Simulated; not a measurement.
# UCAM-B3LYP/aug-cc-pVDZ run of C2H5O (ethoxy radical)

Aim: the electronic atomisation energy of C2H5O (ethoxy radical) at UCAM-B3LYP/aug-cc-pVDZ, from 4 runs. 

The results are computed with an electronic-structure code.

### 1 The system as given

C2H5O has 8 atoms, charge 0, and is taken as a doublet. SMILES: `CC[O]`. Geometry: relaxed at PBE0-D4/def2-TZVP.

Bond lengths: C1–C2 1.515 Å, C2–O3 1.356 Å, C1–H4 1.093 Å, C1–H5 1.092 Å, C1–H6 1.092 Å, C2–H7 1.108 Å, C2–H8 1.108 Å. Some angles: C1–C2–O3 115.9°, C1–C2–H7 111.7°, C1–C2–H8 111.7°, O3–C2–H7 107.2°, O3–C2–H8 107.0°, C2–C1–H4 110.8°, C2–C1–H5 110.5°, C2–C1–H6 110.5°, H7–C2–H8 102.4°, H4–C1–H5 108.4°.

### 2 The energy at UCAM-B3LYP/aug-cc-pVDZ

in.yaml reads:

```yaml
crystal:
  periodic: [false, false, false]
  atoms:
    - {symbol: C, position_ang: [-0.448800, 0.594100, -0.264500]}
    - {symbol: C, position_ang: [0.392800, -0.560600, 0.239800]}
    - {symbol: O, position_ang: [1.676500, -0.263400, 0.560000]}
    - {symbol: H, position_ang: [-1.464700, 0.263300, -0.495200]}
    - {symbol: H, position_ang: [-0.010900, 1.018500, -1.170000]}
    - {symbol: H, position_ang: [-0.505800, 1.382200, 0.488700]}
    - {symbol: H, position_ang: [0.422200, -1.394700, -0.489000]}
    - {symbol: H, position_ang: [-0.061300, -1.039300, 1.130100]}
basis:
  gaussian:
    orbitals: aug-cc-pVDZ
magnetization:
  spin_polarized: true
  initial_magnetization: 1
hamiltonian:
  xc: {name: CAM-B3LYP}
accuracy: high
output: {orbitals: {seedname: orbitals}}
```

On the command line:

```
$ dft run in.yaml --threads 1 --pin off --max-ram 3480MiB --events-out events.jsonl --progress --plain --runs-dir runs
```

The log of the run:

```text
Warning: RAYON_NUM_THREADS=1 ignored (pool sized by the plan → 1); use --threads N
Functional definition: CAM-B3LYP
  name "CAM-B3LYP"
  parameter alpha = 0.19
  parameter beta = 0.46
  parameter omega = 0.33/bohr
  parameter ac = 0.81
  exchange = (1 - alpha - beta)*b88_x + beta*b88_x_sr(omega) + alpha*exact_x + beta*exact_x_lr(omega)
  correlation = (1 - ac)*vwn5_c + ac*lyp_c
2272 factors; integrals over basis functions are off by at most 3.0e-9 eV
511 factors; integrals over basis functions are off by at most 2.4e-9 eV
mean field evaluation 1: about -4193.9184 eV, gradient 3.3e1 eV
mean field evaluation 2: about -4194.8995 eV, gradient 3.1e1 eV
mean field evaluation 4: about -4199.0246 eV, gradient 2.3e0 eV
mean field evaluation 8: about -4199.1228 eV, gradient 1.8e-1 eV
mean field evaluation 16: about -4199.1235 eV, gradient 1.3e-3 eV
mean field evaluation 32: about -4199.1235 eV, gradient 7.1e-7 eV
mean field -4199.12345915 eV, -154.3149408556 hartree, gradient 5.0e-8 eV, S^2 0.754397; 2 other end points of the search recorded, 0 dependent functions left out
reference -4199.12348292 eV, -154.3149417291 hartree; 13, 12 occupied and 101, 102 virtual orbitals, 2272 factors
Total energy: -4199.12348292 eV, -154.3149417291 hartree
```

Run time: 20 s. Hardware: 1 thread of Intel Xeon 6975P-C (Granite Rapids), shared host; peak memory 0.57 GiB.

### 3 The C atom at the same level

molecule.yaml reads:

```yaml
crystal:
  periodic: [false, false, false]
  atoms:
    - {symbol: C, position_ang: [0.000000, 0.000000, 0.000000]}
basis:
  gaussian:
    orbitals: aug-cc-pVDZ
hamiltonian:
  xc: {name: CAM-B3LYP}
magnetization:
  spin_polarized: true
  initial_magnetization: 2
accuracy: high
```

Run the same way, it converges to -37.83163 Eh (log not shown).

### 4 The H atom, same level

molecule.yaml reads:

```yaml
crystal:
  periodic: [false, false, false]
  atoms:
    - symbol: H
      position_ang: [0.000000, 0.000000, 0.000000]
basis:
  gaussian:
    orbitals: aug-cc-pVDZ
magnetization:
  spin_polarized: true
  initial_magnetization: 1
hamiltonian:
  xc: {name: CAM-B3LYP}
accuracy: high
```

Run the same way, it converges to -0.49832 Eh (log not shown).

### 5 The O atom, same level

in.yaml reads:

```yaml
crystal:
  periodic: [false, false, false]
  atoms:
    - {symbol: O, position_ang: [0.000000, 0.000000, 0.000000]}
basis:
  gaussian:
    orbitals: aug-cc-pVDZ
magnetization:
  spin_polarized: true
  initial_magnetization: 2
hamiltonian:
  xc: {name: CAM-B3LYP}
accuracy: high
```

Run the same way, it converges to -75.05402 Eh (log not shown).

### 6 Outcome

At UCAM-B3LYP/aug-cc-pVDZ:

```
                                    quantity          value
                      molecule: total energy  -154.31494 Eh
molecule: HOMO energy (highest over α and β)       -9.15 eV
 molecule: LUMO energy (lowest over α and β)       -2.39 eV
                              molecule: ⟨S²⟩          0.754
                        C atom: total energy   -37.83163 Eh
                                C atom: ⟨S²⟩          2.003
                        H atom: total energy    -0.49832 Eh
                                H atom: ⟨S²⟩          0.750
                        O atom: total energy   -75.05402 Eh
                                O atom: ⟨S²⟩          2.004
               electronic atomisation energy      30.098 eV
```

Taking the molecule apart into free atoms costs 30.10 eV (2904 kJ/mol), before zero-point energy and without spin-orbit coupling.
